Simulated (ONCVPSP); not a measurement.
# Bi, ONCV: a sweep of the scale of all radii, part 3 of 3

One potential is built and tested. Then the scale of all radii is changed, to learn what it costs or gains.

ONCVPSP 4.0.1; first potential PBE, scalar-relativistic. Step numbers count through all parts.

## 7. Variant: scale of all radii = 1.31

Bi.dat

```
# ATOM AND REFERENCE CONFIGURATION
# atsym  z   nc   nv     iexc    psfile
  Bi 83.00   10    5        4      upf
#
#   n    l    f
    1    0    2.00
    2    0    2.00
    2    1    6.00
    3    0    2.00
    3    1    6.00
    3    2   10.00
    4    0    2.00
    4    1    6.00
    4    2   10.00
    4    3   14.00
    5    0    2.00
    5    1    6.00
    5    2   10.00
    6    0    1.00
    6    1    4.00
#
# PSEUDOPOTENTIAL AND OPTIMIZATION
# lmax
    2
#
#   l,   rc,      ep,       ncon, nbas, qcut
    0    2.04    0.00    4    9    9.10
    1    1.90    0.00    4    7   10.20
    2    1.78    0.00    4    8    6.20
#
# LOCAL POTENTIAL
# lloc, lpopt,  rc(5),   dvloc0
    2    5    1.78    0.00
#
# VANDERBILT-KLEINMAN-BYLANDER PROJECTORs
# l, nproj, debl
    0    2    2.80
    1    2    2.70
    2    0    2.70
#
# MODEL CORE CHARGE
# icmod, fcfact, rcfact
    3    4.75    1.10
#
# LOG DERIVATIVE ANALYSIS
# epsh1, epsh2, depsh
   -7.00    5.00    0.04
#
# OUTPUT GRID
# rlmax, drl
    6.00    0.01
#
# TEST CONFIGURATIONS
# ncnf
    4
# nvcnf
#   n    l    f
    5
    5    0    2.00
    5    1    6.00
    5    2   10.00
    6    0    2.00
    6    1    3.00
#
    5
    5    0    2.00
    5    1    6.00
    5    2   10.00
    6    0    2.00
    6    1    2.00
#
    5
    5    0    2.00
    5    1    6.00
    5    2   10.00
    6    0    2.00
    6    1    1.00
#
    5
    5    0    2.00
    5    1    6.00
    5    2   10.00
    6    0    0.00
    6    1    5.00
#
```

Command:

```bash
$ oncvpsp.x < Bi.dat > Bi.out
```

The output, Bi.out (without the consistency checks and plot data):

```text
ONCVPSP  (Optimized Norm-Conservinng Vanderbilt PSeudopotential)
scalar-relativistic version 4.0.1

[... all-electron levels as in step 2 ...]

Begin loop to  construct optimized pseudo wave functions
and semi-local pseudopoentials for all angular momenta

Calculating optimized projector #   1

 for l=   0

    Fraction of norm inside rc  0.999430
    Optimizing pswf for qcut=   9.11 a_B^-1,  ecut=  41.48 Ha
    Residual kinetic energy error=  2.93D-10 Ha

    Energy error per electron        Cutoff
         Ha          eV             Ha
         0.01000     0.27211        9.38
         0.00100     0.02721       11.91
         0.00010     0.00272       19.78
         0.00001     0.00027       26.09

Calculating optimized projector #   2

 for l=   0

    Fraction of norm inside rc  0.489351
    Optimizing pswf for qcut=   9.11 a_B^-1,  ecut=  41.48 Ha
    Residual kinetic energy error=  8.58D-10 Ha

    Energy error per electron        Cutoff
         Ha          eV             Ha
         0.01000     0.27211        8.57
         0.00100     0.02721       19.72
         0.00010     0.00272       25.77
         0.00001     0.00027       30.33

Calculating optimized projector #   1

 for l=   1

    Fraction of norm inside rc  0.991779
    Optimizing pswf for qcut=  10.20 a_B^-1,  ecut=  52.07 Ha
    Residual kinetic energy error=  4.48D-09 Ha

    Energy error per electron        Cutoff
         Ha          eV             Ha
         0.01000     0.27211       17.01
         0.00100     0.02721       21.69
         0.00010     0.00272       26.20
         0.00001     0.00027       30.40

Calculating optimized projector #   2

 for l=   1

    Fraction of norm inside rc  0.145526
    Optimizing pswf for qcut=  10.20 a_B^-1,  ecut=  52.07 Ha
    Residual kinetic energy error=  6.79D-10 Ha

    Energy error per electron        Cutoff
         Ha          eV             Ha
         0.01000     0.27211       12.65
         0.00100     0.02721       16.68
         0.00010     0.00272       20.15
         0.00001     0.00027       31.84

Calculating optimized projector #   1

 for l=   2

    Fraction of norm inside rc  0.881943
    Optimizing pswf for qcut=   6.20 a_B^-1,  ecut=  19.23 Ha
    Residual kinetic energy error=  2.65D-03 Ha

    Energy error per electron        Cutoff
         Ha          eV             Ha
         0.01000     0.27211       16.90
         0.00100     0.02721       29.19
         0.00010     0.00272       71.60
         0.00001     0.00027       84.26

Construct Vanderbilt / Kleinmman-Bylander projectors

B matrix Hermiticity error, ll=   0
   1   2    1.4803E-03

  Orthonormal projector coefficients -8.3457E+00  2.8807E+00

B matrix Hermiticity error, ll=   1
   1   2    5.6300E-04

  Orthonormal projector coefficients  4.3513E+01 -1.0513E+00

Model core correction analysis
  based on d2Exc/dn_idn_j

d2excae - all-electron derivatives

   -3.174513D-02   -2.737611D-02   -1.691399D-02   -2.501584D-03
   -1.379421D-03
   -2.737616D-02   -2.672944D-02   -1.990022D-02   -3.328763D-03
   -1.394031D-03
   -1.691405D-02   -1.990025D-02   -2.064991D-02   -8.957851D-03
   -3.584881D-03
   -2.501535D-03   -3.328609D-03   -8.957467D-03   -2.331342D-02
   -1.712904D-02
   -1.379430D-03   -1.393999D-03   -3.584683D-03   -1.712855D-02
   -2.051269D-02

d2excps - pseudofunction derivatives with no core correction

   -6.376751D-02   -3.803312D-02   -1.663459D-02   -8.030383D-03
   -2.417684D-03
   -3.803380D-02   -3.378059D-02   -2.112812D-02   -4.884236D-03
   -2.037497D-03
   -1.663444D-02   -2.112823D-02   -2.257795D-02   -9.243850D-03
   -3.675051D-03
   -8.035536D-03   -4.884176D-03   -9.243510D-03   -2.339347D-02
   -1.692205D-02
   -2.417832D-03   -2.037498D-03   -3.674848D-03   -1.692151D-02
   -2.058316D-02

rms 2nd derivative error    7.425607E-03

rmatch, rhocmatch    0.7056   30.2336

Teter function model core charge with specified parameters

d2excps - pseudofunction derivatives with core correction

   -3.797129D-02   -2.913467D-02   -1.494444D-02   -3.962899D-03
   -1.683181D-03
   -2.913471D-02   -2.937108D-02   -2.032213D-02   -3.741579D-03
   -1.668093D-03
   -1.494447D-02   -2.032216D-02   -2.265242D-02   -9.033542D-03
   -3.585965D-03
   -3.962897D-03   -3.741446D-03   -9.033199D-03   -2.270134D-02
   -1.682745D-02
   -1.683202D-03   -1.668074D-03   -3.585763D-03   -1.682691D-02
   -2.055424D-02

rms 2nd derivative error    1.668162E-03

Pseudoatom total energy -216.204753

Diagnostic tests using Vanderbilt-Kleinman-Bylander pseudopotentials
  1 or more projectors used as specified by nproj input data

   l    rcore       rmatch      e in        delta e   norm test  slope test

   0   2.0464110   2.1085445  -5.8632701  -0.0000012   1.0017997   1.0017378
   0   2.0464110   2.1085445  -0.5696391   0.0002987   1.0102334   1.0118722

   1   1.9046584   1.9624880  -3.5868097   0.0000095   0.9995621   0.9995395
   1   1.9046584   1.9624880  -0.1926750   0.0000027   1.0000529   1.0000450

   2   1.7833612   1.8375079  -1.0547563  -0.0000032   0.9999951   1.0000087

 Testing for bound ghosts
   n   l    E NL Schr. Eq   E Basis Diag.   E Cutoff

   1   0       -5.863271       -5.863268     84.72
       0                       -0.797289     84.72  WARNING - GHOST(-)
   2   0       -0.569340       -0.568684     84.72

   2   1       -3.586800       -3.586789     62.39
   3   1       -0.192672       -0.174480     62.39

 Testing for highly-localized positive-energy ghosts
       l    <radius>/rc     E Basis Diag.   E Cutoff

       1        0.556497       55.414105     62.39  WARNING - GHOST(+)

Test configuration 0

   n   l     f        eae           eps        diff
   1   0  2.0000-3332.81984785
   2   0  2.0000 -598.85867560
   2   1  6.0000 -512.14567323
   3   0  2.0000 -144.60706234
   3   1  6.0000 -119.84097707
   3   2 10.0000  -95.00662778
   4   0  2.0000  -33.24258481
   4   1  6.0000  -25.13037720
   4   2 10.0000  -15.86936764
   4   3 14.0000   -5.67259995
   5   0  2.0000   -5.86327008   -5.86327130   -1.22D-06
   5   1  6.0000   -3.58680971   -3.58680021    9.50D-06
   5   2 10.0000   -1.05475632   -1.05475951   -3.19D-06
   6   0  1.0000   -0.56963912   -0.56934039    2.99D-04
   6   1  4.0000   -0.19267497   -0.19267230    2.67D-06

    Total energies and differences
      AE_ref= -2.15304003D+04  AE_tst= -2.15304003D+04  dif=  0.00D+00
      PS_ref= -2.16204753D+02  PS_tst= -2.16204753D+02  dif= -1.71D-13
      PSP excitation error=  1.71D-13

Test configuration 1

psatom: WARNING lschvkbb convergence error n,l,iter=   2   0  35
ea(ii),et,emin,emax -5.089554E-01 -5.598509E-01 -5.598509E-01 -5.598509E-01
run_config: WARNING for fully non-local PS atom, stg. 1
 WARNING no output for configuration 2

Test configuration 2

psatom: WARNING lschvkbb convergence error n,l,iter=   2   0  44
ea(ii),et,emin,emax -7.277658E-01 -8.005424E-01 -8.005424E-01 -8.005424E-01
run_config: WARNING for fully non-local PS atom, stg. 1
 WARNING no output for configuration 3

Test configuration 3

   n   l     f        eae           eps        diff
   1   0  2.0000-3333.40610918
   2   0  2.0000 -599.44336830
   2   1  6.0000 -512.73069052
   3   0  2.0000 -145.19035973
   3   1  6.0000 -120.42431021
   3   2 10.0000  -95.58997175
   4   0  2.0000  -33.82515042
   4   1  6.0000  -25.71293290
   4   2 10.0000  -16.45189017
   4   3 14.0000   -6.25499593
   5   0  2.0000   -6.44427639   -6.44634427   -2.07D-03
   5   1  6.0000   -4.16807317   -4.17059012   -2.52D-03
   5   2 10.0000   -1.63658387   -1.63832359   -1.74D-03
   6   0  2.0000   -1.12842244   -1.12881179   -3.89D-04
   6   1  1.0000   -0.70538934   -0.70572927   -3.40D-04

    Total energies and differences
      AE_ref= -2.15304003D+04  AE_tst= -2.15299197D+04  dif=  4.81D-01
      PS_ref= -2.16204753D+02  PS_tst= -2.15723526D+02  dif=  4.81D-01
      PSP excitation error= -6.25D-04

Test configuration 4

   n   l     f        eae           eps        diff
   1   0  2.0000-3332.88236631
   2   0  2.0000 -598.91998706
   2   1  6.0000 -512.20686585
   3   0  2.0000 -144.66893196
   3   1  6.0000 -119.90282938
   3   2 10.0000  -95.06838897
   4   0  2.0000  -33.30464828
   4   1  6.0000  -25.19237938
   4   2 10.0000  -15.93127691
   4   3 14.0000   -5.73448366
   5   0  2.0000   -5.92474610   -5.93596798   -1.12D-02
   5   1  6.0000   -3.64769921   -3.65388308   -6.18D-03
   5   2 10.0000   -1.11094528   -1.11380303   -2.86D-03
   6   1  5.0000   -0.21557519   -0.21594047   -3.65D-04

    Total energies and differences
      AE_ref= -2.15304003D+04  AE_tst= -2.15300174D+04  dif=  3.83D-01
      PS_ref= -2.16204753D+02  PS_tst= -2.15821104D+02  dif=  3.84D-01
      PSP excitation error= -7.57D-04
```

Run time: 4.5 s. Hardware: 1 thread, shared host.

2 tests gave no usable energy difference (5s2 5p6 5d10 6s2 6p3; 5s2 5p6 5d10 6s2 6p2).

Energies count from the reference configuration 5s2 5p6 5d10 6s1 6p4; the error is all-electron less pseudo.

```csv
valence configuration,charge,ΔE all-electron (eV),error AE − PS (meV)
5s2 5p6 5d10 6s2 6p1,+2,13.078,-17
5s2 5p6 5d10 6s0 6p5,0,10.419,-21
```

Against the first potential, the loose cutoff goes from 66 Ha to 29 Ha, the largest error in the tests that it solved is -21 meV (5s2 5p6 5d10 6s0 6p5) and a bound ghost appears (s).

## 8. Results

What follows sums up all 3 parts.

Cutoffs, loose and tight: the cutoffs (Ha) at which the residual kinetic energy of the hardest occupied pseudo-wave falls to 1 and 0.1 mHa per electron; empty and scattering waves don't count. The number of plane waves in a given cell goes as the cutoff to the power 3/2; it is given for the loose cutoff, relative to the first potential. Test errors are all-electron less pseudo. The phase difference is the largest within 0.5 Ha of zero, over the channels with partial waves. The table holds 6 more runs of the series, not printed above.

| scale of all radii | outcome | cutoff, loose | cutoff, tight | plane waves, relative | bound ghosts | largest test error (meV) | phase difference near zero (rad) |
| --- | --- | --- | --- | --- | --- | --- | --- |
| 0.77 | generated | 47 Ha | 76 Ha | 0.61 | none | -8.7 | 0.002 |
| 0.87 | generated | 42 Ha | 109 Ha | 0.50 | none | -8.8 | 0.001 |
| 0.92 | generated | 44 Ha | 131 Ha | 0.54 | none | -9.1 | 0.002 |
| 1 (first) | generated | 66 Ha | 122 Ha | 1.00 | none | -9.5 | 0.005 |
| 1.01 | generated | 65 Ha | 121 Ha | 0.97 | none | -9.4 | 0.010 |
| 1.07 | generated | 65 Ha | 110 Ha | 0.98 | s | -12 | 0.021 |
| 1.14 | generated | 58 Ha | 98 Ha | 0.83 | s | none usable | 0.009 |
| 1.24 | generated | 47 Ha | 83 Ha | 0.60 | s | -12 | 0.015 |
| 1.31 | generated | 29 Ha | 72 Ha | 0.30 | s | -21 (2 tests unsolved) | 0.029 |

In words: The loose cutoff shows no steady trend; it lies between 29 Ha and 66 Ha. As the scale of all radii grows from 0.77 to 1.24, the largest test error rises from 8.7 meV to 12 meV. Runs with unsolved tests are left out of that trend. Bound ghosts show at 1.07, 1.14, 1.24, 1.31.

The first potential by itself. By total energies transferability is good: the largest error is 9.5 meV on 13.1 eV, for 5s2 5p6 5d10 6s2 6p1. It counts as very hard, with 66 Ha needed at the looser tolerance. At the looser tolerance the 5d wave is the slowest; 5p needs 33 Ha. It is free of bound ghosts as far as tested.
